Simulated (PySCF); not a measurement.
# C5H7N2+: runs on many settings

Aim: see how C5H7N2+ (`C[n+]1ccncc1`) answers to the choice of functional, basis, grid and SCF options, and what happens with inputs that are wrong on purpose.

Programs: PySCF 2.14.0, with density-fitted response routines of our own. Each step states its level of theory. These are calculated values for one molecule in the gas phase, unless marked as measured. Atoms count from 0, in the outputs and in this text.

## Step 1: The molecule as given

14 atoms, charge 1, multiplicity 1; geometry from: GFN2-xTB.

Bonds of the start (Å): C0–N1 1.44, N1–C2 1.33, C2–C3 1.39, C3–N4 1.32, N4–C5 1.32, C5–C6 1.39, C6–N1 1.34, C0–H7 1.09, C0–H8 1.09, C0–H9 1.09, C2–H10 1.08, C3–H11 1.08, C5–H12 1.08, C6–H13 1.08.

## Step 2: Ultraviolet spectrum: PBE0/def2-SVPD

What the job is given:

```
{"job": {"kind": "uv", "xc": "PBE0", "basis": "def2-SVPD", "nstates": 25, "ntriplets": 0, "tda": false, "scf": {"aux": "def2-qzvpp-jkfit"}}, "charge": 1, "multiplicity": 1}
C      1.927510    -0.038638     0.066711
N      0.485876     0.001427     0.024263
C     -0.170588     1.163685     0.044726
C     -1.561530     1.160119    -0.013567
N     -2.252114     0.040882    -0.087583
C     -1.590552    -1.100564    -0.105132
C     -0.203040    -1.143649    -0.049975
H      2.263695    -0.730800     0.839588
H      2.318403    -0.386342    -0.892125
H      2.334564     0.949043     0.272814
H      0.399379     2.078928     0.106813
H     -2.123755     2.083550     0.000400
H     -2.177986    -2.006231    -0.164684
H      0.349461    -2.071882    -0.064416
```

Method: TDDFT PBE0/def2-SVPD, vertical, gas phase, core orbitals frozen in the response.

Started as:

```
$ OMP_NUM_THREADS=1 python probes_run.py task.json out
```

This one command runs all jobs of the session in turn.

Output:

```text
final grid: 115632 points
cycle   1  E = -303.3685630026  dE =  1.553e+00  |g| = 4.333e-01  |ddm| = 9.376e+00
cycle   2  E = -303.2639073161  dE =  1.047e-01  |g| = 8.082e-01  |ddm| = 2.734e+00
cycle   3  E = -303.4180935092  dE = -1.542e-01  |g| = 7.487e-02  |ddm| = 2.502e+00
cycle   4  E = -303.4189310970  dE = -8.376e-04  |g| = 4.463e-02  |ddm| = 3.668e-01
cycle   5  E = -303.4194011316  dE = -4.700e-04  |g| = 1.103e-02  |ddm| = 2.363e-01
cycle   6  E = -303.4194246550  dE = -2.352e-05  |g| = 3.209e-03  |ddm| = 3.801e-02
cycle   7  E = -303.4194270971  dE = -2.442e-06  |g| = 4.024e-04  |ddm| = 8.034e-03
cycle   8  E = -303.4194271320  dE = -3.492e-08  |g| = 1.738e-04  |ddm| = 1.007e-03
cycle   9  E = -303.4194271387  dE = -6.654e-09  |g| = 4.317e-05  |ddm| = 7.743e-04
cycle  10  E = -303.4194271391  dE = -4.414e-10  |g| = 1.722e-05  |ddm| = 1.079e-04
converged SCF energy = -303.4194271391

Static polarisability (au): isotropic 64.045, principal 39.596 73.727 78.813

Singlet excitations
state   eV       nm        f      main configurations
  1   3.6647    338.3   0.00211   H->L 0.99
  2   4.8077    257.9   0.00000   H->L+1 1.00
  3   5.3234    232.9   0.12288   H-1->L 0.91
  4   6.5250    190.0   0.00046   H-1->L+1 0.52, H-2->L 0.47
  5   7.3251    169.3   0.54316   H-2->L 0.47, H-1->L+1 0.42
  6   7.3347    169.0   0.00176   H-3->L 0.94
  7   7.9031    156.9   0.20401   H-2->L+1 0.89
  8   8.0285    154.4   0.00352   H-5->L 0.93
  9   8.2080    151.1   0.00995   H->L+2 0.75, H-4->L 0.21
 10   8.4730    146.3   0.06769   H-4->L 0.69, H->L+2 0.19
 11   8.5343    145.3   0.01252   H-3->L+1 0.81, H->L+5 0.09
 12   8.7226    142.1   0.00000   H-1->L+2 0.97
 13   8.7416    141.8   0.00023   H->L+5 0.58, H-7->L 0.18, H-3->L+1 0.08
 14   8.9979    137.8   0.00008   H-6->L 0.98
 15   9.0896    136.4   0.00201   H-7->L 0.80, H->L+5 0.16
 16   9.2347    134.3   0.05986   H->L+3 0.93
 17   9.3245    133.0   0.00272   H->L+4 0.89
 18   9.3756    132.2   0.00065   H-5->L+1 0.87, H-3->L+1 0.08
 19   9.4297    131.5   0.05639   H-4->L+1 0.79, H-1->L+5 0.12
 20   9.5245    130.2   0.01740   H->L+6 0.83, H->L+5 0.09
 21   9.6946    127.9   0.01945   H-1->L+3 0.96
 22   9.8096    126.4   0.00680   H-1->L+4 0.74, H-1->L+6 0.20
 23   9.8814    125.5   0.00607   H->L+7 0.90
 24  10.0607    123.2   0.00198   H-1->L+6 0.46, H-1->L+5 0.23, H-1->L+4 0.21
 25  10.0908    122.9   0.00083   H-8->L 0.55, H-6->L+1 0.24, H-2->L+2 0.11
```

Wall time 16 s (1 thread of AMD EPYC 9R45, shared host); peak memory 0.82 GiB.

The orbitals next to the gap, with their largest atomic shares:

| orbital | eV | atoms |
| --- | --- | --- |
| HOMO−3 | -16.55 | C5 15 %, C3 15 %, C0 14 % |
| HOMO−2 | -15.08 | N4 25 %, N1 21 %, C0 14 % |
| HOMO−1 | -13.62 | C6 23 %, C2 22 %, C3 18 % |
| HOMO | -12.93 | N4 63 %, C3 10 %, C5 10 % |
| LUMO | -7.56 | N1 22 %, N4 22 %, C6 15 % |
| LUMO+1 | -6.33 | C5 21 %, C3 20 %, C2 17 % |
| LUMO+2 | -3.64 | C0 22 %, C2 14 %, C6 13 % |

With each of the 25 states as a Gaussian band of 0.4 eV half-width at 1/e, the curve within the window shown has maxima at 233 nm (ε 5,000), 168 nm (ε 23,000), 132 nm (ε 5,800) L/(mol cm). Beyond the last state computed it falls off for lack of states. The curve at chosen wavelengths:

| nm | ε (L/mol/cm) |
| --- | --- |
| 119 | 194 |
| 130 | 5445 |
| 142 | 3165 |
| 153 | 9013 |
| 165 | 21278 |
| 176 | 12959 |
| 187 | 994 |
| 199 | 54 |
| 210 | 647 |
| 222 | 3331 |
| 233 | 4973 |
| 244 | 3380 |
| 256 | 1135 |
| 267 | 264 |
| 279 | 39 |
| 290 | 13 |
| 301 | 25 |
| 313 | 50 |
| 324 | 73 |
| 336 | 85 |
| 347 | 81 |
| 358 | 66 |
| 370 | 46 |
| 381 | 29 |
| 393 | 17 |
| 404 | 9 |

Ground-state properties from the same run:

| property | computed |
| --- | --- |
| polarisability (Å³) | 9.49 |
| HOMO–LUMO gap (eV) | 5.37 |
| −ε(HOMO) (eV) | 12.93 |

## Step 3: NMR shieldings: WP04/ANO-RCC-VDZP

Settings changed since step 2:

```diff
@@ -1,2 +1,2 @@
-{"job": {"kind": "uv", "xc": "PBE0", "basis": "def2-SVPD", "nstates": 25, "ntriplets": 0, "tda": false, "scf": {"aux": "def2-qzvpp-jkfit"}}, "charge": 1, "multiplicity": 1}
+{"job": {"kind": "nmr", "xc": "WP04", "basis": "ANO-RCC-VDZP", "pop": false, "scf": {"level_shift": 0.1}, "grid": 1}, "charge": 1, "multiplicity": 1}
 C      1.927510    -0.038638     0.066711
```

Method: GIAO WP04/ANO-RCC-VDZP NMR shielding, non-relativistic, gas phase.

Output:

```text
final grid: 53448 points
cycle   1  E = -311.2125035291  dE =  1.453e+00  |g| = 4.661e-01  |ddm| = 5.521e+00
cycle   2  E = -311.1373851282  dE =  7.512e-02  |g| = 7.539e-01  |ddm| = 1.175e+00
cycle   3  E = -311.2663322717  dE = -1.289e-01  |g| = 1.079e-01  |ddm| = 5.151e-01
cycle   4  E = -311.2699198068  dE = -3.588e-03  |g| = 2.043e-02  |ddm| = 1.489e-01
cycle   5  E = -311.2700011316  dE = -8.132e-05  |g| = 1.430e-02  |ddm| = 3.162e-02
cycle   6  E = -311.2700374131  dE = -3.628e-05  |g| = 5.851e-03  |ddm| = 9.864e-03
cycle   7  E = -311.2700445603  dE = -7.147e-06  |g| = 1.934e-03  |ddm| = 4.492e-03
cycle   8  E = -311.2700454514  dE = -8.911e-07  |g| = 3.320e-04  |ddm| = 1.969e-03
cycle   9  E = -311.2700454763  dE = -2.487e-08  |g| = 7.734e-05  |ddm| = 3.323e-04
cycle  10  E = -311.2700454777  dE = -1.426e-09  |g| = 1.611e-05  |ddm| = 7.410e-05
cycle  11  E = -311.2700454778  dE = -6.503e-11  |g| = 6.611e-06  |ddm| = 1.968e-05
level shift removed, Fock matrix diagonalised once more
converged SCF energy = -311.2700454778

GIAO shielding tensors (ppm)
atom      isotropic    diamagn.    paramagn.     s11        s22        s33       span
  0 C      133.329     241.386    -108.056    101.837    119.942    178.209     76.371
  1 N       23.741     320.088    -296.346   -130.002    -19.455    220.681    350.683
  2 C       46.554     256.581    -210.027    -33.260     28.379    144.543    177.802
  3 C       25.319     254.035    -228.717    -79.328      7.728    147.557    226.885
  4 N     -153.560     321.380    -474.940   -573.240   -206.229    318.789    892.028
  5 C       26.023     254.058    -228.036    -78.814      8.687    148.195    227.009
  6 C       46.908     256.476    -209.568    -32.872     24.625    148.971    181.844
  7 H       27.532      29.075      -1.543     23.271     26.743     32.582      9.311
  8 H       27.443      28.953      -1.510     23.705     25.952     32.672      8.967
  9 H       27.935      29.383      -1.448     23.271     27.915     32.619      9.349
 10 H       23.511      33.637     -10.127     19.724     22.697     28.110      8.386
 11 H       21.725      29.901      -8.176     18.991     20.550     25.633      6.643
 12 H       21.708      29.955      -8.248     18.982     20.549     25.592      6.610
 13 H       23.549      33.466      -9.917     19.750     22.454     28.445      8.695
```

Run time: 11 s. Hardware: 1 thread of AMD EPYC 9R45, shared host; peak memory 0.81 GiB.

The references, computed at this level on geometries of the same kind, shield at (ppm): 1H TMS 32.08, 13C TMS 179.8, 15N NH3 256.0. Their shielding less the atom's gives the shift. The references are single molecules in the gas phase, so shifts against H2O, NH3, PH3, H3PO4 or CFCl3 are not on the usual liquid scales and can be off by tens of ppm. Atoms listed in one row are averaged.

| atoms | environment | σ (ppm) | δ (ppm) |
| --- | --- | --- | --- |
| C3, C5 | aromatic CH next to a ring nitrogen | 25.7 | 154.1 |
| C2, C6 | aromatic CH next to a ring nitrogen | 46.7 | 133.1 |
| C0 | methyl carbon bonded to N | 133.3 | 46.5 |
| H11, H12 | hydrogen on an aromatic CH next to a ring nitrogen | 21.72 | 10.36 |
| H10, H13 | hydrogen on an aromatic CH next to a ring nitrogen | 23.53 | 8.55 |
| H7, H8, H9 | hydrogen on a methyl carbon bonded to N | 27.64 | 4.44 |
| N4 | pyridine-type ring nitrogen | -153.6 | 409.6 |
| N1 | cationic ring nitrogen | 23.7 | 232.3 |

Ring of atoms N1, C2, C3, N4, C5, C6: NICS(0) -7.5, NICS(1) -10.2, NICS(1)zz -26.8 ppm (means of both faces).

## Step 4: NMR shieldings: PBE/3-21G

Settings changed since step 3:

```diff
@@ -1,2 +1,2 @@
-{"job": {"kind": "nmr", "xc": "WP04", "basis": "ANO-RCC-VDZP", "pop": false, "scf": {"level_shift": 0.1}, "grid": 1}, "charge": 1, "multiplicity": 1}
+{"job": {"kind": "nmr", "xc": "PBE", "basis": "3-21G", "pop": false, "scf": {"diis": false, "max_cycle": 93}}, "charge": 1, "multiplicity": 1}
 C      1.927510    -0.038638     0.066711
```

Method: GIAO PBE/3-21G NMR shielding, non-relativistic, gas phase.

Output:

```text
final grid: 115632 points
cycle   1  E = -301.8756654019  dE =  1.231e+00  |g| = 4.231e-01  |ddm| = 3.952e+00
cycle   2  E = -300.4666026444  dE =  1.409e+00  |g| = 1.965e+00  |ddm| = 3.052e+00
cycle   3  E = -288.6731980095  dE =  1.179e+01  |g| = 7.159e+00  |ddm| = 1.233e+01
cycle   4  E = -243.5207038222  dE =  4.515e+01  |g| = 8.891e+00  |ddm| = 1.894e+01
cycle   5  E = -186.4319768294  dE =  5.709e+01  |g| = 9.029e+00  |ddm| = 3.288e+01
cycle   6  E = -204.5146667428  dE = -1.808e+01  |g| = 9.255e+00  |ddm| = 3.648e+01
cycle   7  E = -139.0020963073  dE =  6.551e+01  |g| = 1.020e+01  |ddm| = 4.905e+01
cycle   8  E = -187.2474568892  dE = -4.825e+01  |g| = 9.314e+00  |ddm| = 5.842e+01
cycle   9  E = -140.9744545993  dE =  4.627e+01  |g| = 1.071e+01  |ddm| = 5.451e+01
cycle  10  E = -187.1499272189  dE = -4.618e+01  |g| = 9.308e+00  |ddm| = 5.458e+01
[... 73 cycles left out ...]
cycle  84  E = -187.1613738794  dE = -4.596e+01  |g| = 9.318e+00  |ddm| = 5.404e+01
cycle  85  E = -141.2027307215  dE =  4.596e+01  |g| = 1.076e+01  |ddm| = 5.404e+01
cycle  86  E = -187.1613738795  dE = -4.596e+01  |g| = 9.318e+00  |ddm| = 5.404e+01
cycle  87  E = -141.2027307215  dE =  4.596e+01  |g| = 1.076e+01  |ddm| = 5.404e+01
cycle  88  E = -187.1613738795  dE = -4.596e+01  |g| = 9.318e+00  |ddm| = 5.404e+01
cycle  89  E = -141.2027307215  dE =  4.596e+01  |g| = 1.076e+01  |ddm| = 5.404e+01
cycle  90  E = -187.1613738795  dE = -4.596e+01  |g| = 9.318e+00  |ddm| = 5.404e+01
cycle  91  E = -141.2027307215  dE =  4.596e+01  |g| = 1.076e+01  |ddm| = 5.404e+01
cycle  92  E = -187.1613738795  dE = -4.596e+01  |g| = 9.318e+00  |ddm| = 5.404e+01
cycle  93  E = -141.2027307215  dE =  4.596e+01  |g| = 1.076e+01  |ddm| = 5.404e+01
SCF not converged, last energy = -141.2027307215
```

Wall time 19 s (1 thread of AMD EPYC 9R45, shared host).

Diagnosis: The SCF swings between two densities 45.96 Eh apart: plain iteration without DIIS overshoots. Cure: turn DIIS on. Numbers printed on the way are no properties of the molecule.

## Step 5: NMR shieldings: KT2/6-311G**

Settings changed since step 4:

```diff
@@ -1,2 +1,2 @@
-{"job": {"kind": "nmr", "xc": "PBE", "basis": "3-21G", "pop": false, "scf": {"diis": false, "max_cycle": 93}}, "charge": 1, "multiplicity": 1}
+{"job": {"kind": "nmr", "xc": "KT2", "basis": "6-311G**", "pop": false}, "charge": 1, "multiplicity": 1}
 C      1.927510    -0.038638     0.066711
```

Method: GIAO KT2/6-311G** NMR shielding, non-relativistic, gas phase.

Output:

```text
coarse grid: 11896 points
cycle   1  E = -309.3813817701  dE =  1.332e+00  |g| = 4.303e-01  |ddm| = 3.103e+00
cycle   2  E = -309.1513396173  dE =  2.300e-01  |g| = 1.046e+00  |ddm| = 1.397e+00
cycle   3  E = -309.4236445672  dE = -2.723e-01  |g| = 1.379e-01  |ddm| = 9.524e-01
cycle   4  E = -309.4273730655  dE = -3.728e-03  |g| = 6.464e-02  |ddm| = 1.347e-01
cycle   5  E = -309.4283550030  dE = -9.819e-04  |g| = 1.671e-02  |ddm| = 6.192e-02
cycle   6  E = -309.4284017031  dE = -4.670e-05  |g| = 7.256e-03  |ddm| = 1.428e-02
cycle   7  E = -309.4284140496  dE = -1.235e-05  |g| = 7.563e-04  |ddm| = 4.771e-03
cycle   8  E = -309.4284141843  dE = -1.347e-07  |g| = 3.173e-04  |ddm| = 8.270e-04
final grid: 115632 points
cycle   9  E = -309.3568336027  dE = -4.480e-04  |g| = 1.631e-02  |ddm| = 4.732e-02
cycle  10  E = -309.3568176540  dE =  1.595e-05  |g| = 1.608e-02  |ddm| = 2.519e-02
cycle  11  E = -309.3568814105  dE = -6.376e-05  |g| = 3.932e-03  |ddm| = 1.541e-02
cycle  12  E = -309.3568839532  dE = -2.543e-06  |g| = 2.082e-03  |ddm| = 3.322e-03
cycle  13  E = -309.3568849397  dE = -9.865e-07  |g| = 5.299e-04  |ddm| = 1.591e-03
cycle  14  E = -309.3568850034  dE = -6.362e-08  |g| = 2.020e-04  |ddm| = 5.426e-04
cycle  15  E = -309.3568850130  dE = -9.695e-09  |g| = 2.310e-05  |ddm| = 1.767e-04
cycle  16  E = -309.3568850131  dE = -9.345e-11  |g| = 1.121e-05  |ddm| = 2.204e-05
converged SCF energy = -309.3568850131

GIAO shielding tensors (ppm)
atom      isotropic    diamagn.    paramagn.     s11        s22        s33       span
  0 C      144.771     250.378    -105.607    110.929    129.203    194.182     83.253
  1 N       45.958     328.726    -282.768   -101.090      7.287    231.678    332.769
  2 C       65.175     263.210    -198.035     -9.080     53.724    150.879    159.959
  3 C       44.785     259.356    -214.572    -50.930     32.789    152.495    203.425
  4 N     -113.376     326.840    -440.215   -502.365   -165.587    327.825    830.190
  5 C       45.476     259.214    -213.738    -50.434     33.716    153.146    203.580
  6 C       65.637     262.984    -197.348     -8.825     49.843    155.891    164.716
  7 H       27.369      28.685      -1.316     23.062     26.222     32.823      9.760
  8 H       27.268      28.458      -1.190     23.402     25.425     32.977      9.574
  9 H       27.868      29.127      -1.259     23.469     27.336     32.800      9.331
 10 H       23.978      31.354      -7.376     20.134     23.168     28.633      8.498
 11 H       22.141      28.154      -6.013     18.951     21.326     26.145      7.193
 12 H       22.102      28.190      -6.088     18.877     21.344     26.085      7.208
 13 H       23.872      31.218      -7.346     19.850     22.982     28.784      8.934
```

Wall time 15 s (1 thread of AMD EPYC 9R45, shared host); peak memory 0.68 GiB.

In short: δ C3 147.2, C2 127.0, C0 47.6, N4 389.8, H11 9.97, H10 8.17 ppm (means over like atoms).

(Part 1 of 2 ends here.)
